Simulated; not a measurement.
# triplet C2H4AlCl at 6 levels

We compute a comparison of 6 runs (UHF/STO-3G, UHF/3-21G, UHF/def2-SVP, UPBE/def2-SVP, RPA@PBE0/def2-SVP, UCCSD/def2-SVP) of triplet C2H4AlCl. 

Program for the calculation: unnamed code.

55 further runs of the same task are left out: 55 set aside as unsound or not needed. Runs told in other sessions of the task aren't counted.

## (1) The molecule

C2H4AlCl has 8 atoms, charge 0, and is taken as a triplet. As SMILES of the parent species, `C=[CH][AlH][Cl]`. Geometry: relaxed at PBE0-D4/def2-TZVP. That shape belongs to the parent species and isn't relaxed for this state.

Bond lengths: C1–C2 1.335 Å, C2–Al3 1.929 Å, Al3–Cl4 2.104 Å, C1–H5 1.088 Å, C1–H6 1.088 Å, C2–H7 1.090 Å, Al3–H8 1.576 Å. Angles: C1–C2–Al3 121.5°, C2–Al3–Cl4 116.6°, C1–C2–H7 117.1°, Al3–C2–H7 121.4°, C2–C1–H5 121.8°, C2–C1–H6 122.6°, C2–Al3–H8 125.7°, Cl4–Al3–H8 117.6°, H5–C1–H6 115.6°.

## (2) The energy at UHF/STO-3G (run 1)

Input file run.yaml:

```yaml
crystal:
  periodic: [false, false, false]
  atoms:
    - {symbol: C, position_ang: [-0.360500, 1.303800, -0.310600]}
    - {symbol: C, position_ang: [0.455600, 0.478900, 0.350300]}
    - {symbol: Al, position_ang: [0.279600, -1.437300, 0.212700]}
    - {symbol: Cl, position_ang: [-1.264200, -2.156100, -1.022900]}
    - {symbol: H, position_ang: [-1.156200, 0.930300, -0.951000]}
    - {symbol: H, position_ang: [-0.276800, 2.387000, -0.246600]}
    - {symbol: H, position_ang: [1.226800, 0.936000, 0.970800]}
    - {symbol: H, position_ang: [1.187800, -2.499800, 0.941600]}
basis:
  gaussian:
    orbitals: STO-3G
magnetization:
  spin_polarized: true
  initial_magnetization: 2
hamiltonian:
  xc: hf
accuracy: high
output: {orbitals: {seedname: orbitals}}
```

Run with:

```console
$ dft run run.yaml --threads 1 --pin off --max-ram 3480MiB --events-out events.jsonl --progress --plain --runs-dir runs
```

The log of the run:

```text
Warning: RAYON_NUM_THREADS=1 ignored (pool sized by the plan → 1); use --threads N
Functional definition: HF
  name "HF"
  exchange = exact_x
  correlation = 0
622 factors; integrals over basis functions are off by at most 3.3e-8 eV
mean field evaluation 1: about -20969.0925 eV, gradient 1.2e1 eV
mean field evaluation 2: about -20969.1769 eV, gradient 1.2e1 eV
mean field evaluation 4: about -20970.7697 eV, gradient 1.1e0 eV
mean field evaluation 8: about -20970.7990 eV, gradient 1.8e-2 eV
mean field -20970.79903351 eV, -770.6626499633 hartree, gradient 8.1e-8 eV, S^2 2.022997; 0 other end points of the search recorded, 0 dependent functions left out
reference -20970.79903351 eV, -770.6626499633 hartree; 24, 22 occupied and 8, 10 virtual orbitals, 622 factors
Total energy: -20970.79903351 eV, -770.6626499633 hartree
```

It took 0.67 s on 1 thread of Arm Neoverse N1, shared host.

## (3) A single-point energy at UHF/3-21G (run 2)

Input file in.yaml:

```yaml
crystal:
  periodic: [false, false, false]
  atoms:
    - {symbol: C, position_ang: [-0.360500, 1.303800, -0.310600]}
    - {symbol: C, position_ang: [0.455600, 0.478900, 0.350300]}
    - {symbol: Al, position_ang: [0.279600, -1.437300, 0.212700]}
    - {symbol: Cl, position_ang: [-1.264200, -2.156100, -1.022900]}
    - {symbol: H, position_ang: [-1.156200, 0.930300, -0.951000]}
    - {symbol: H, position_ang: [-0.276800, 2.387000, -0.246600]}
    - {symbol: H, position_ang: [1.226800, 0.936000, 0.970800]}
    - {symbol: H, position_ang: [1.187800, -2.499800, 0.941600]}
basis:
  gaussian:
    orbitals: 3-21G.json
magnetization:
  spin_polarized: true
  initial_magnetization: 2
hamiltonian:
  xc: hf
accuracy: high
output: {orbitals: {seedname: orbitals}}
```

The basis set 3-21G is read from a file made from the Basis Set Exchange's data (not shown).

Run with:

```console
$ dft run in.yaml --threads 1 --pin off --max-ram 3480MiB --events-out events.jsonl --progress --plain --runs-dir runs
```

The log of the run:

```text
Warning: RAYON_NUM_THREADS=1 ignored (pool sized by the plan → 1); use --threads N
[... 4 set-up lines as earlier in the session ...]
1211 factors; integrals over basis functions are off by at most 8.6e-9 eV
mean field evaluation 1: about -21096.0767 eV, gradient 1.7e1 eV
mean field evaluation 2: about -21096.3439 eV, gradient 1.7e1 eV
mean field evaluation 4: about -21098.6440 eV, gradient 2.4e0 eV
mean field evaluation 8: about -21098.9040 eV, gradient 5.1e-1 eV
mean field evaluation 16: about -21098.9179 eV, gradient 4.9e-2 eV
mean field evaluation 32: about -21101.0298 eV, gradient 2.0e-8 eV
mean field evaluation 64: about -21097.1056 eV, gradient 1.4e0 eV
mean field evaluation 96: about -21098.9177 eV, gradient 3.3e-5 eV
mean field -21101.02984447 eV, -775.4485439924 hartree, gradient 2.0e-8 eV, S^2 2.015333; 2 other end points of the search recorded, 0 dependent functions left out
reference -21101.02984447 eV, -775.4485439924 hartree; 24, 22 occupied and 28, 30 virtual orbitals, 1211 factors
Total energy: -21101.02984447 eV, -775.4485439924 hartree
```

It took 3.6 s on 1 thread of Arm Neoverse N1, shared host; peak memory 0.18 GiB.

Run 3 isn't shown in full; the table further down has it.

## (4) The energy at UPBE/def2-SVP (run 4)

Input file input.yaml:

```yaml
crystal:
  periodic: [false, false, false]
  atoms:
    - {symbol: C, position_ang: [-0.360500, 1.303800, -0.310600]}
    - {symbol: C, position_ang: [0.455600, 0.478900, 0.350300]}
    - {symbol: Al, position_ang: [0.279600, -1.437300, 0.212700]}
    - {symbol: Cl, position_ang: [-1.264200, -2.156100, -1.022900]}
    - {symbol: H, position_ang: [-1.156200, 0.930300, -0.951000]}
    - {symbol: H, position_ang: [-0.276800, 2.387000, -0.246600]}
    - {symbol: H, position_ang: [1.226800, 0.936000, 0.970800]}
    - {symbol: H, position_ang: [1.187800, -2.499800, 0.941600]}
basis:
  gaussian:
    orbitals: def2-SVP
accuracy: high
output: {orbitals: {seedname: orbitals}}
magnetization:
  spin_polarized: true
  initial_magnetization: 2
hamiltonian:
  xc: pbe
```

Run with:

```console
$ dft run input.yaml --threads 1 --pin off --max-ram 3480MiB --events-out events.jsonl --progress --plain --runs-dir runs
```

The log of the run:

```text
Warning: RAYON_NUM_THREADS=1 ignored (pool sized by the plan → 1); use --threads N
Functional definition: PBE
  name "PBE"
  parameter kappa = 0.804
  parameter beta = 0.06672455060314922
  exchange = pbe_x(kappa = kappa, mu = beta*pi^2/3)
  correlation = pbe_c(beta = beta)
1846 factors; integrals over basis functions are off by at most 6.7e-9 eV
mean field evaluation 1: about -21214.5292 eV, gradient 5.3e1 eV
mean field evaluation 2: about -20980.5320 eV, gradient 1.4e2 eV
mean field evaluation 4: about -21226.1664 eV, gradient 3.3e1 eV
mean field evaluation 8: about -21236.2264 eV, gradient 1.3e0 eV
mean field evaluation 16: about -21236.2326 eV, gradient 5.8e-4 eV
mean field evaluation 32: about -21233.8598 eV, gradient 1.4e1 eV
mean field evaluation 64: about -21235.7756 eV, gradient 2.5e0 eV
mean field -21236.23262394 eV, -780.4171544941 hartree, gradient 5.2e-8 eV, S^2 2.005035; 6 other end points of the search recorded, 0 dependent functions left out
reference -21236.23262755 eV, -780.4171546269 hartree; 24, 22 occupied and 60, 62 virtual orbitals, 1846 factors
Total energy: -21236.23262755 eV, -780.4171546269 hartree
```

Run time: 30 s. Hardware: 1 thread of Arm Neoverse N1, shared host; peak memory 0.28 GiB.

Run 5 isn't shown in full; the table further down has it.

## (5) A single-point energy at UCCSD/def2-SVP (run 6)

Input file input.yaml:

```yaml
crystal:
  periodic: [false, false, false]
  atoms:
    - symbol: C
      position_ang: [-0.360500, 1.303800, -0.310600]
    - symbol: C
      position_ang: [0.455600, 0.478900, 0.350300]
    - symbol: Al
      position_ang: [0.279600, -1.437300, 0.212700]
    - symbol: Cl
      position_ang: [-1.264200, -2.156100, -1.022900]
    - symbol: H
      position_ang: [-1.156200, 0.930300, -0.951000]
    - symbol: H
      position_ang: [-0.276800, 2.387000, -0.246600]
    - symbol: H
      position_ang: [1.226800, 0.936000, 0.970800]
    - symbol: H
      position_ang: [1.187800, -2.499800, 0.941600]
basis:
  gaussian:
    orbitals: def2-SVP
magnetization:
  spin_polarized: true
  initial_magnetization: 2
correlation:
  method: ccsd
  frozen_orbitals: {Al: 5, C: 1, Cl: 5, H: 0}
accuracy: high
scf:
  omitted_lower_state_checks: [cluster_reference, increment]
```

Run with:

```console
$ dft run input.yaml --threads 1 --pin off --max-ram 3480MiB --events-out events.jsonl --progress --plain --runs-dir runs
```

The log of the run, cut to the lines that bear on the results:

```text
Warning: RAYON_NUM_THREADS=1 ignored (pool sized by the plan → 1); use --threads N
[... 2 set-up lines as earlier in the session ...]
[...]
1846 factors; integrals over basis functions are off by at most 6.7e-9 eV
[...]
mean field -21201.48328038 eV, -779.1401396724 hartree, gradient 1.6e-8 eV, S^2 2.015381; 3 other end points of the search recorded, 0 dependent functions left out
12 core orbitals not correlated: weight in the atoms' cores, before any rotation towards them, 1.000 or more for the frozen orbitals, at most 0.000 for the correlated occupied ones
reference -21201.48328038 eV, -779.1401396724 hartree; 12, 10 occupied and 60, 62 virtual orbitals, 1846 factors
second order -11.21722435 eV of doubles, -0.00000000 eV of singles
cycle   1  -12.26127766 eV  change    -1.0e0 eV  update   7.3e-2
[...]
cycle  27  -12.64956545 eV  change   -1.2e-9 eV  update   2.2e-9
Total energy: -21214.13284583 eV, -779.6050026285 hartree
Checks for a lower state left out: cluster_reference, increment
```

Wall time 71 s (1 thread of Arm Neoverse N1, shared host); peak memory 0.77 GiB.

## (6) The series

| run | level | frozen core orbitals | energy (Eh) | HOMO energy (eV) | ⟨S²⟩ | wall time |
| --- | --- | --- | --- | --- | --- | --- |
| 1 | UHF/STO-3G | – | -770.662650 | -5.32 | 2.023 | 0.67 s |
| 2 | UHF/3-21G | – | -775.448544 | -7.14 | 2.015 | 3.6 s |
| 3 | UHF/def2-SVP | – | -779.140140 | -7.05 | 2.015 | 13 s |
| 4 | UPBE/def2-SVP | – | -780.417155 | -3.44 | 2.005 | 30 s |
| 5 | RPA@PBE0/def2-SVP | 12 | -779.783821 | – | 2.006 | 40 s |
| 6 | UCCSD/def2-SVP | 12 | -779.605003 | – | 2.015 | 71 s |

## (7) Results

| quantity | value |
| --- | --- |
| run 6: total energy | -779.60500 Eh |
| run 6: correlation energy (12 core orbitals frozen) | -464.9 mEh |
| run 6: ⟨S²⟩ of the reference determinant | 2.015 |
| run 6: T1 diagnostic | 0.013 |

In run 1 the basis is minimal, so the values are rough. All runs together took 2.6 min, the longest 71 s.
